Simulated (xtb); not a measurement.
# A workflow on C3H5BSe (SMILES CC1=C[Se]B1)

Aim: an optimisation with harmonic vibrations (singlet C3H5BSe, GFN2-xTB), then the energy (doublet C3H5BSe−, GFN2-xTB), then an optimisation with harmonic vibrations (doublet C3H5BSe−, GFN2-xTB), then a single-point energy (singlet C3H5BSe, GFN2-xTB), then ionisation and attachment energies (singlet C3H5BSe, GFN1-xTB) of C3H5BSe. 

The calculation is run with xtb 6.7.1 later snapshot.

### Step 1. The system as given

The species is C3H5BSe (10 atoms), meant as a singlet with charge 0. As SMILES, `CC1=C[Se]B1`. The shape comes from a force field and isn't a relaxed structure. The run starts from this shape.

Bond lengths: C1–C2 1.456 Å, C2–C3 1.347 Å, C3–Se4 1.998 Å, C2–B5 1.605 Å, Se4–B5 1.962 Å, C1–H6 1.182 Å, C1–H7 1.112 Å, C1–H8 1.050 Å, C3–H9 1.124 Å, B5–H10 1.149 Å. Some angles: C1–C2–C3 130.1°, C1–C2–B5 130.9°, C3–C2–B5 97.7°, C2–C3–Se4 96.1°, C3–Se4–B5 68.5°, C2–B5–Se4 89.6°, C2–C1–H6 107.7°, C2–C1–H7 110.1°, C2–C1–H8 112.4°, C2–C3–H9 136.0°.

### Step 2. An optimisation with harmonic vibrations at GFN2-xTB (run 1)

Input file geom.xyz:

```xyz
10

C     -1.21220000    -0.58150000    -0.29290000
C      0.10460000    -0.05700000     0.04050000
C      0.75960000    -0.03910000     1.21700000
Se     2.53390000     0.48750000     0.46370000
B      1.06880000     0.94900000    -0.75650000
H     -2.00820000     0.24870000    -0.02180000
H     -1.29920000    -0.72490000    -1.39220000
H     -1.43740000    -1.46100000     0.23540000
H      0.55080000    -0.39040000     2.26390000
H      1.02250000     1.51760000    -1.75400000
```

Started as:

```
$ xtb geom.xyz --gfn 2 --ohess tight > geom.out 2> xtb.err
```

What it wrote (excerpt; [...] marks lines left out):

```text
* xtb version 6.7.1
[...]
          :  # basis functions                  31          :
[...]
          :  # electrons                        26          :
[...]
          :  Hamiltonian                  GFN2-xTB          :
[...]
          :  net charge                          0          :
          :  unpaired electrons                  0          :
[...]
   *** convergence criteria satisfied after 14 iterations ***
[...]
   *** GEOMETRY OPTIMIZATION CONVERGED AFTER 22 ITERATIONS ***
[...]
   *** convergence criteria satisfied after 3 iterations ***
[...]
         ::                     SUMMARY                     ::
         :::::::::::::::::::::::::::::::::::::::::::::::::::::
         :: total energy             -13.322593849020 Eh    ::
         :: gradient norm              0.000191587571 Eh/a0 ::
         :: HOMO-LUMO gap              1.746800019958 eV    ::
         ::.................................................::
         :: SCC energy               -13.492459969536 Eh    ::
         :: -> isotropic ES            0.022869020140 Eh    ::
         :: -> anisotropic ES          0.000790289133 Eh    ::
         :: -> anisotropic XC          0.006274661454 Eh    ::
         :: -> dispersion             -0.006230173925 Eh    ::
         :: repulsion energy           0.169866120516 Eh    ::
         :: add. restraining           0.000000000000 Eh    ::
         :: total charge              -0.000000000000 e     ::
         :::::::::::::::::::::::::::::::::::::::::::::::::::::
[...]
        13        2.0000           -0.3616299              -9.8404 (HOMO)
        14                         -0.2974359              -8.0936 (LUMO)
[...]
     #   Z          covCN         q      C6AA      α(0)
     1   6          3.754    -0.105    22.563     6.773
     2   6          3.166    -0.066    29.261     8.840
     3   6          3.041    -0.013    28.289     8.724
     4  34          2.169    -0.219   243.198    27.173
     5   5          2.913     0.286    17.037     6.888
     6   1          0.925     0.050     2.318     2.381
     7   1          0.925     0.050     2.319     2.382
     8   1          0.925     0.041     2.431     2.438
     9   1          0.926     0.051     2.305     2.374
    10   1          0.941    -0.077     4.815     3.430
[...]
molecular dipole:
                 x           y           z       tot (Debye)
 q only:       -0.726      -0.193      -0.298
   full:       -1.144      -0.386      -0.328       3.180
molecular quadrupole (traceless):
[...]
 projected vibrational frequencies (cm⁻¹)
eigval :       -0.00     0.00     0.00     0.00     0.00     0.00
eigval :      115.50   149.30   272.49   281.50   379.99   536.25
eigval :      629.76   654.30   767.27   817.65   899.17   998.21
eigval :     1008.29  1038.94  1243.46  1392.18  1467.45  1473.07
eigval :     1625.40  2708.93  3000.18  3013.93  3023.96  3062.69
 reduced masses (amu)
    1:      9.93    2:      5.33    3:     13.91    4:     10.54    5:      4.13    6:      3.24
    7:      1.26    8:      1.81    9:      2.25   10:      2.95   11:      8.21   12:      4.02
[...]
          | TOTAL ENERGY              -13.322593849015 Eh   |
          | TOTAL ENTHALPY            -13.245786219675 Eh   |
          | TOTAL FREE ENERGY         -13.283454563876 Eh   |
          | GRADIENT NORM               0.000191579511 Eh/α |
[...]
```

Standard error:

```text
normal termination of xtb
```

It also wrote vibspectrum:

```text
$vibrational spectrum
#  mode     symmetry     wave number   IR intensity    selection rules
#                         cm**(-1)      (km*mol⁻¹)        IR
     1                      -0.00         0.00000          -
     2                       0.00         0.00000          -
     3                       0.00         0.00000          -
     4                       0.00         0.00000          -
     5                       0.00         0.00000          -
     6                       0.00         0.00000          -
     7        a            115.50         0.48673         YES
     8        a            149.30         3.59994         YES
     9        a            272.49         4.03219         YES
    10        a            281.50         0.27477         YES
    11        a            379.99         1.21603         YES
    12        a            536.25        21.63833         YES
    13        a            629.76        41.73152         YES
    14        a            654.30         1.52995         YES
    15        a            767.27        76.46504         YES
    16        a            817.65        16.17678         YES
    17        a            899.17       110.08190         YES
    18        a            998.21        32.52067         YES
    19        a           1008.29         2.10715         YES
    20        a           1038.94        37.16605         YES
    21        a           1243.46        27.83043         YES
    22        a           1392.18         3.10312         YES
    23        a           1467.45         6.11204         YES
    24        a           1473.07         8.93162         YES
    25        a           1625.40        11.36306         YES
    26        a           2708.93       116.65536         YES
    27        a           3000.18        18.54693         YES
    28        a           3013.93        20.93483         YES
    29        a           3023.96        22.19688         YES
    30        a           3062.69        35.09938         YES
$end
```

It also wrote xtbopt.xyz:

```text
10
 energy: -13.322593849020 gnorm: 0.000191587571 xtb: 6.7.1
C           -1.28070651194606       -0.50365093693363       -0.25575792430770
C            0.08491152765789        0.01999978731145        0.02283794286886
C            0.83636414209104       -0.21890658693706        1.09977866223043
Se           2.44784817098016        0.85308396716545        0.63672748576833
B            1.09298652206273        0.95689112496474       -0.73611914395337
H           -1.97824140508581        0.32527124243939       -0.37431935476528
H           -1.27814105434217       -1.06659417759400       -1.18890473882485
H           -1.62898373033076       -1.14908348409628        0.54872427763057
H            0.69372068003192       -0.80172807346159        1.99553928337035
H            1.09344140214186        1.53361670691860       -1.74540669125383
```

Run time: 0.51 s. Hardware: 1 thread of Arm Neoverse N1, shared host.

### Step 3. The doublet anion: a single-point energy at GFN2-xTB (run 2)

Input file input.xyz:

```xyz
10
C3H5BSe
C     -1.28070    -0.50366    -0.25576
C      0.08491     0.02000     0.02284
C      0.83636    -0.21890     1.09978
Se     2.44784     0.85310     0.63674
B      1.09298     0.95690    -0.73611
H     -1.97824     0.32526    -0.37433
H     -1.27813    -1.06660    -1.18891
H     -1.62898    -1.14909     0.54872
H      0.69372    -0.80173     1.99554
H      1.09344     1.53362    -1.74540
```

Started as:

```
$ xtb input.xyz --scc -c -1 -u 1 --gfn 2 | tee out.txt
```

What it wrote (excerpt; [...] marks lines left out):

```text
* xtb version 6.7.1
[...]
          :  # basis functions                  31          :
[...]
          :  # electrons                        27          :
[...]
          :  Hamiltonian                  GFN2-xTB          :
[...]
          :  net charge                         -1          :
          :  unpaired electrons                  1          :
[...]
   *** convergence criteria satisfied after 14 iterations ***
[...]
         ::                     SUMMARY                     ::
         :::::::::::::::::::::::::::::::::::::::::::::::::::::
         :: total energy             -13.501019688671 Eh    ::
         :: gradient norm              0.097389497948 Eh/a0 ::
         :: HOMO-LUMO gap              0.981461902813 eV    ::
         ::.................................................::
         :: SCC energy               -13.670886673655 Eh    ::
         :: -> isotropic ES            0.131393355780 Eh    ::
         :: -> anisotropic ES          0.006353993593 Eh    ::
         :: -> anisotropic XC          0.004297446125 Eh    ::
         :: -> dispersion             -0.007363317885 Eh    ::
         :: repulsion energy           0.169866984985 Eh    ::
         :: add. restraining           0.000000000000 Eh    ::
         :: total charge              -1.000000000000 e     ::
         :::::::::::::::::::::::::::::::::::::::::::::::::::::
[...]
        14        1.0000           -0.0589664              -1.6046 (HOMO)
        15                         -0.0228983              -0.6231 (LUMO)
[...]
     #   Z          covCN         q      C6AA      α(0)
     1   6          3.754    -0.074    21.964     6.683
     2   6          3.166    -0.142    31.239     9.134
     3   6          3.041    -0.021    28.480     8.753
     4  34          2.169    -0.728   261.732    28.190
     5   5          2.913     0.241    17.645     7.010
     6   1          0.925    -0.010     3.233     2.812
     7   1          0.925    -0.010     3.233     2.812
     8   1          0.925    -0.012     3.281     2.832
     9   1          0.926    -0.051     4.107     3.169
    10   1          0.941    -0.195    10.410     5.044
[...]
          | TOTAL ENERGY              -13.501019688671 Eh   |
          | GRADIENT NORM               0.097389497948 Eh/α |
          | HOMO-LUMO GAP               0.981461902813 eV   |
           -------------------------------------------------
[...]
```

Standard error:

```text
normal termination of xtb
```

Wall time 0.034 s (1 thread of Arm Neoverse N1, shared host).

(Continued in part 2 of 2.)
